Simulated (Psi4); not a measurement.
# CH2FI (fluoroiodomethane) at wB97X/def2-SVP (core potential)

What is the energy change on altering one bond length of CH2FI (fluoroiodomethane) at wB97X/def2-SVP (core potential)? 

Program for the calculation: Psi4 1.11.

1 further run of the same task is left out (it didn't finish).

### Step 1. The structure to begin with

CH2FI: 5 atoms, total charge 0, spin state singlet. As SMILES, `FCI`. Geometry: relaxed at PBE0-D4/def2-TZVP.

Bond lengths: F1–C2 1.353 Å, C2–I3 2.142 Å, C2–H4 1.088 Å, C2–H5 1.088 Å. Angles: F1–C2–I3 111.0°, F1–C2–H4 109.9°, F1–C2–H5 109.9°, I3–C2–H4 106.6°, I3–C2–H5 106.6°, H4–C2–H5 112.7°.

### Step 2. Energy and gradient at wB97X/def2-SVP (core potential)

The input, calc.py:

```python
import psi4

psi4.set_memory('1600 MB')
psi4.set_num_threads(1)
psi4.core.set_output_file('ch2fi.out', False)

geom = psi4.geometry("""
0 1
F      1.196300     0.710900    -0.175500
C      0.160600    -0.114100     0.103400
I     -1.632300     0.547900    -0.864200
H      0.368100    -1.112000    -0.277200
H     -0.042700    -0.106200     1.172200
units angstrom
symmetry c1
""")

psi4.set_options({
    'basis': 'def2-SVP',
    'puream': True,
    'e_convergence': 1e-09,
    'd_convergence': 1e-08,
    'scf_type': 'pk',
    'dft_radial_points': 99,
    'dft_spherical_points': 590,
})

result, w = psi4.gradient('wb97x', return_wfn=True)
psi4.oeprop(w, 'WIBERG_LOWDIN_INDICES', 'LOWDIN_CHARGES', 'QUADRUPOLE')
print('gradient / Eh bohr^-1')
print(result.np.round(6))
print(f'energy = {w.energy():.10f} Eh')
```

Command:

```bash
$ python calc.py
```

ch2fi.out:

```text
[...]
    !!!  WARNING: ECP capability is in beta. Please check occupations closely.  !!!
[...]
  Running in c1 symmetry.
[...]
  Nuclear repulsion =  119.814502107405204
[...]
  Multiplicity = 1
[...]
  Nalpha       = 21
  Nbeta        = 21
[...]
    Number of basis functions: 64
[...]
   @RKS iter   1:  -436.61729895281502   -3.33078e+00   7.03218e-03 ADIIS/DIIS
[...]
   @RKS iter  12:  -436.73780861259621   -7.67386e-12   5.37498e-09 DIIS
[...]
    Orbital Energies [Eh]
    ---------------------
    Doubly Occupied:
       1A    -24.756934     2A    -10.401177     3A     -6.946569
       4A     -4.982838     5A     -4.967158     6A     -4.966571
       7A     -2.038109     8A     -2.033491     9A     -2.033001
      10A     -2.019786    11A     -2.019780    12A     -1.332625
      13A     -0.880575    14A     -0.773503    15A     -0.639274
      16A     -0.635586    17A     -0.582649    18A     -0.484273
      19A     -0.431028    20A     -0.364514    21A     -0.358218
[...]
  @RKS Final Energy:  -436.73780861259621
   => Energetics <=
    Nuclear Repulsion Energy =            119.8145021074052039
    One-Electron Energy =                -947.9357580697131880
    Two-Electron Energy =                 418.7693697379007176
    DFT Exchange-Correlation Energy =     -27.3859223881889768
    Empirical Dispersion Energy =           0.0000000000000000
    VV10 Nonlocal Energy =                  0.0000000000000000
    Total Energy =                       -436.7378086125962113
[...]
  -Total Gradient:
     Atom            X                  Y                   Z
    ------   -----------------  -----------------  -----------------
       1        0.001263302573     0.001061497950    -0.000373329792
       2       -0.002968548580    -0.009109560373     0.005471102739
       3        0.002565913691    -0.000930762051     0.001372384746
       4       -0.001083413649     0.007003051441     0.000888737502
       5        0.001119550025     0.001625438740    -0.006861565301
[...]
 Multipole Moments:
 ------------------------------------------------------------------------------------
     Multipole            Electronic (a.u.)      Nuclear  (a.u.)        Total (a.u.)
 ------------------------------------------------------------------------------------
 L = 1.  Multiply by 2.5417464519 to convert [e a0] to [Debye]
 Dipole X            :        -36.1043111           36.0756482           -0.0286628
 Dipole Y            :          5.0051689           -5.5434283           -0.5382593
 Dipole Z            :        -13.7075402           14.0729227            0.3653825
 Magnitude           :                                                    0.6511905
 L = 2.  Multiply by 1.3450342976 to convert [e a0^2] to [Debye ang]
 Quadrupole XX       :       -274.9609505          245.6073747          -29.3535759
 Quadrupole XY       :         12.3700351          -14.6352637           -2.2652286
[...]
```

Standard output:

```text
gradient / Eh bohr^-1
[[ 0.001263  0.001061 -0.000373]
 [-0.002969 -0.00911   0.005471]
 [ 0.002566 -0.000931  0.001372]
 [-0.001083  0.007003  0.000889]
 [ 0.00112   0.001625 -0.006862]]
energy = -436.7378086126 Eh
```

It took 21 s on 1 thread of AMD EPYC 7R43 (Zen 3), shared host; peak memory 0.7 GiB.

### Step 3. The distorted shape at the same level

The input, input.in:

```
memory 1.6 GB

molecule m {
  0 1
  F
  C 1 1.5562
  I 2 2.142191 1 111.04383
  H 2 1.087988 1 109.94513 3 117.67976
  H 2 1.087992 4 112.70252 1 -123.03255
  units angstrom
  symmetry c1
  no_reorient
  no_com
}

set {
  basis                def2-SVP
  puream               true
  e_convergence        1e-09
  d_convergence        1e-08
  scf_type             pk
  dft_radial_points    99
  dft_spherical_points 590
}

gradient("wb97x")
print_variables()
```

Command:

```bash
$ psi4 input.in input.out -n 1
```

input.out:

```text
[...]
    !!!  WARNING: ECP capability is in beta. Please check occupations closely.  !!!
[...]
  Running in c1 symmetry.
[...]
  Nuclear repulsion =  114.664061853251098
[...]
  Multiplicity = 1
[...]
  Nalpha       = 21
  Nbeta        = 21
[...]
    Number of basis functions: 64
[...]
   @RKS iter   1:  -436.60291475731810   -3.62847e+00   6.93364e-03 ADIIS/DIIS
[...]
   @RKS iter  12:  -436.71659228899102   -8.98126e-12   5.07219e-09 DIIS
[...]
    Orbital Energies [Eh]
    ---------------------
    Doubly Occupied:
       1A    -24.728244     2A    -10.411214     3A     -6.957990
       4A     -4.994854     5A     -4.978352     6A     -4.977532
       7A     -2.049902     8A     -2.045140     9A     -2.044486
      10A     -2.030616    11A     -2.030605    12A     -1.247931
      13A     -0.890893    14A     -0.774063    15A     -0.608281
      16A     -0.581543    17A     -0.534336    18A     -0.475936
      19A     -0.443360    20A     -0.371995    21A     -0.366634
[...]
  @RKS Final Energy:  -436.71659228899102
   => Energetics <=
    Nuclear Repulsion Energy =            114.6640618532510985
    One-Electron Energy =                -937.8388821762769112
    Two-Electron Energy =                 413.7799231005259344
    DFT Exchange-Correlation Energy =     -27.3216950664910918
    Empirical Dispersion Energy =           0.0000000000000000
    VV10 Nonlocal Energy =                  0.0000000000000000
    Total Energy =                       -436.7165922889910235
[...]
 Multipole Moments:
 ------------------------------------------------------------------------------------
     Multipole            Electronic (a.u.)      Nuclear  (a.u.)        Total (a.u.)
 ------------------------------------------------------------------------------------
 L = 1.  Multiply by 2.5417464519 to convert [e a0] to [Debye]
 Dipole X            :          0.0000295           -0.0000300           -0.0000005
 Dipole Y            :        -32.4616156           32.7901717            0.3285561
 Dipole Z            :         23.6651166          -22.8701327            0.7949839
 Magnitude           :                                                    0.8602026
[...]
  -Total Gradient:
     Atom            X                  Y                   Z
    ------   -----------------  -----------------  -----------------
       1       -0.000002609427    -0.001265847646    -0.089537782510
       2        0.000005658904     0.017294125661     0.070175086048
       3        0.000000643134    -0.005290163639     0.005927671078
       4       -0.005256127901    -0.004805742803     0.006512206693
       5        0.005252421961    -0.004802317059     0.006508861159
[...]
```

It took 21 s on 1 thread of AMD EPYC 7R43 (Zen 3), shared host; peak memory 0.7 GiB.

### Step 4. Outcome

Level: wB97X/def2-SVP (core potential).

```
                                                         quantity          value
                                        first shape: total energy  -436.73781 Eh
                                       first shape: dipole moment         1.66 D
                                         first shape: HOMO energy       -9.75 eV
                                         first shape: LUMO energy        1.32 eV
                                       first shape: HOMO–LUMO gap       11.07 eV
                            first shape: largest force on an atom     0.567 eV/Å
                                    distorted shape: total energy  -436.71659 Eh
                                   distorted shape: dipole moment         2.19 D
                                     distorted shape: HOMO energy       -9.98 eV
                                     distorted shape: LUMO energy        0.97 eV
                                   distorted shape: HOMO–LUMO gap       10.94 eV
                        distorted shape: largest force on an atom     4.605 eV/Å
energy change with the F1–C2 bond stretched from 1.353 to 1.556 Å       0.577 eV
```

With the F1–C2 bond stretched from 1.353 to 1.556 Å the energy rises by 0.58 eV (13.3 kcal/mol). The first shape isn't relaxed at this level, so the change isn't measured from a minimum. The largest force (first shape) is 0.57 eV/Å: the shape isn't a stationary point for this species at this level.
